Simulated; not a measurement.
# Ba3SrTi4O12: band edges up the ladder, part 3 of 3

Aim: the gap, band edges and levels at named points of Ba3SrTi4O12.

DFT PBE+U, scalar-relativistic, plane waves, PAW. The steps go on from the part before.

## 4. Band edges over the whole zone

input.yaml reads:

```yaml
crystal:
  lattice:
    - [3.9971139121, 3.9971139121, -4.072468025]
    - [-3.9971139121, 3.9971139121, 4.072468025]
    - [3.9971139121, -3.9971139121, 4.072468025]
  atoms:
    - { symbol: Sr, position: [0.0, -0.0088675936, -0.0088675936] }
    - { symbol: Ba, position: [0.0, 0.499997451, 0.499997451] }
    - { symbol: Ba, position: [0.5, 0.4995187966, -0.0004812034] }
    - { symbol: Ba, position: [0.5, -0.0004812034, 0.4995187966] }
    - { symbol: Ti, position: [0.498556001, 0.4924203993, 0.4924203993] }
    - { symbol: Ti, position: [0.501443999, 0.9938643983, 0.9938643983] }
    - { symbol: Ti, position: [0.0, 0.9938643983, 0.4924203993] }
    - { symbol: Ti, position: [0.0, 0.4924203993, 0.9938643983] }
    - { symbol: O, position: [0.4937343249, 0.2599310724, 0.2599310724] }
    - { symbol: O, position: [0.5062656751, 0.7661967475, 0.7661967475] }
    - { symbol: O, position: [0.0, 0.7661967475, 0.2599310724] }
    - { symbol: O, position: [0.0, 0.2599310724, 0.7661967475] }
    - { symbol: O, position: [0.2493573794, 0.2584793919, 0.5078367713] }
    - { symbol: O, position: [0.2476262992, 0.7592724366, 0.0068987358] }
    - { symbol: O, position: [0.7523737008, 0.7592724366, 0.5116461374] }
    - { symbol: O, position: [0.7506426206, 0.2584793919, 0.0091220125] }
    - { symbol: O, position: [0.2493573794, 0.5078367713, 0.2584793919] }
    - { symbol: O, position: [0.2476262992, 0.0068987358, 0.7592724366] }
    - { symbol: O, position: [0.7506426206, 0.0091220125, 0.2584793919] }
    - { symbol: O, position: [0.7523737008, 0.5116461374, 0.7592724366] }
basis:
  ecutwfc: 420
kpoints:
  mp_grid: { grid: [6, 6, 6] }
  band_path: { path: [VBM, CBM], npoints: 2 }
hamiltonian:
  xc: pbe
  hubbard: { sites: [{ species: Ti, l: d, u_eff: 4.0 }] }
scf:
  occupations: { method: gaussian, width: 0.02 }
output:
  forces: true
  stress: true
  eigenvalues: true
```

Launch:

```
> dft run input.yaml --threads 4 --pin off --max-ram 10240MiB --backend cpu --events-out ev --progress --plain --runs-dir out
```

Log, shortened:

```text
Warning: RAYON_NUM_THREADS=4 ignored (pool sized by the plan → 4); use --threads N
Sr: projections on atomic orbitals take those of the free atom [Ar 3d10] 4s2 4p6 5s2, of charge +0.00 (hamiltonian.pseudopotentials.projection_atoms); the dataset's partial waves leave at most 2.8e-6 of an orbital's norm unspanned inside its sphere
[...]
  atom   5  Ti     0.00004090     0.00004090     0.00003518
  atom   6  Ti    -0.00004090    -0.00004090     0.00003518
  atom   7  Ti     0.00004090    -0.00004090     0.00003518
  atom   8  Ti    -0.00004090     0.00004090     0.00003518
[...]
--- Stress (GPa, compression-positive) ---
        0.000535       0.000000       0.000000
        0.000000       0.000535       0.000000
        0.000000      -0.000000       0.019430
  P = ⅓ Tr σ = 0.0068 GPa (0.068 kbar)
--- Band table (eV; the first three rows and the last of 30) ---
[...]
Occupation matrices written to <dir>
```

It took 1.9 min on 4 threads of Arm Neoverse V1, shared host; peak memory 1.8 GiB.

## 5. The run at PBE+U

Edit input.yaml of step 4 so:

```diff
@@ -30,3 +30,3 @@
   mp_grid: { grid: [6, 6, 6] }
-  band_path: { path: [VBM, CBM], npoints: 2 }
+  band_path: { path: [[0.0, 0.0, 0.0], [0.5, 0.5, 0.5]], npoints: 1 }
 hamiltonian:
@@ -36,2 +36,3 @@
   occupations: { method: gaussian, width: 0.02 }
+  n_extra_bands: 13
 output:
```

Launch:

```
> dft run input.yaml --threads 4 --pin off --max-ram 10240MiB --backend cpu --events-out ev --progress --plain --runs-dir out
```

Log, shortened:

```text
Warning: RAYON_NUM_THREADS=4 ignored (pool sized by the plan → 4); use --threads N
Sr: projections on atomic orbitals take those of the free atom [Ar 3d10] 4s2 4p6 5s2, of charge +0.00 (hamiltonian.pseudopotentials.projection_atoms); the dataset's partial waves leave at most 2.8e-6 of an orbital's norm unspanned inside its sphere
[...]
  atom   5  Ti     0.00003784     0.00003784     0.00005450
  atom   6  Ti    -0.00003784    -0.00003784     0.00005450
  atom   7  Ti     0.00003784    -0.00003784     0.00005450
  atom   8  Ti    -0.00003784     0.00003784     0.00005450
[...]
--- Stress (GPa, compression-positive) ---
        0.000512       0.000000       0.000000
        0.000000       0.000512      -0.000000
        0.000000       0.000000       0.019419
  P = ⅓ Tr σ = 0.0068 GPa (0.068 kbar)
--- Band table (eV; the first three rows and the last of 30) ---
[...]
Occupation matrices written to <dir>
```

Wall time 43 s (4 threads of Arm Neoverse V1, shared host); peak memory 1.4 GiB.

Levels at named points, in eV from the top of the last band filled by count:

| point | band 78 | band 79 | band 80 | band 81 | band 82 | band 83 |
| --- | --- | --- | --- | --- | --- | --- |
| Γ | -0.23 | -0.21 | -0.05 | 2.28 | 2.49 | 2.49 |
| top* | -0.17 | -0.17 | 0.00 | 2.37 | 2.56 | 2.60 |

* Points where the relaxation's level has its edges, typed into the path; another level's edges can lie beside them.

## 6. The ladder

| level | k mesh | gap (eV) | least direct gap (eV) | top at | bottom at | CPU time (s) |
| --- | --- | --- | --- | --- | --- | --- |
| PBE+U | 6×6×6 | 2.28 | 2.33 | (0.50, 0.50, 0.50) | Γ | 170 |

Gaps are by band count over the mesh and the named points; a gap of 0 means that the bands overlap or touch.

## 7. Outcome

The summary covers parts 1 to 3. Changes of volume or cell count from the first structure of part 1.

| quantity | value |
| --- | --- |
| relaxed cell (conventional) | a = 7.994 Å, b = 7.994 Å, c = 8.145 Å, α = 90.00°, β = 90.00°, γ = 90.00° |
| space group (0.01 Å) | I4mm (No. 107) |
| volume | 13.01 Å³/atom |
| gap, PBE+U | 2.28 eV, indirect |

In words: Relaxation raised the volume by 3.0 %. At PBE+U the gap is 2.28 eV, from (0.50, 0.50, 0.50) to Γ.
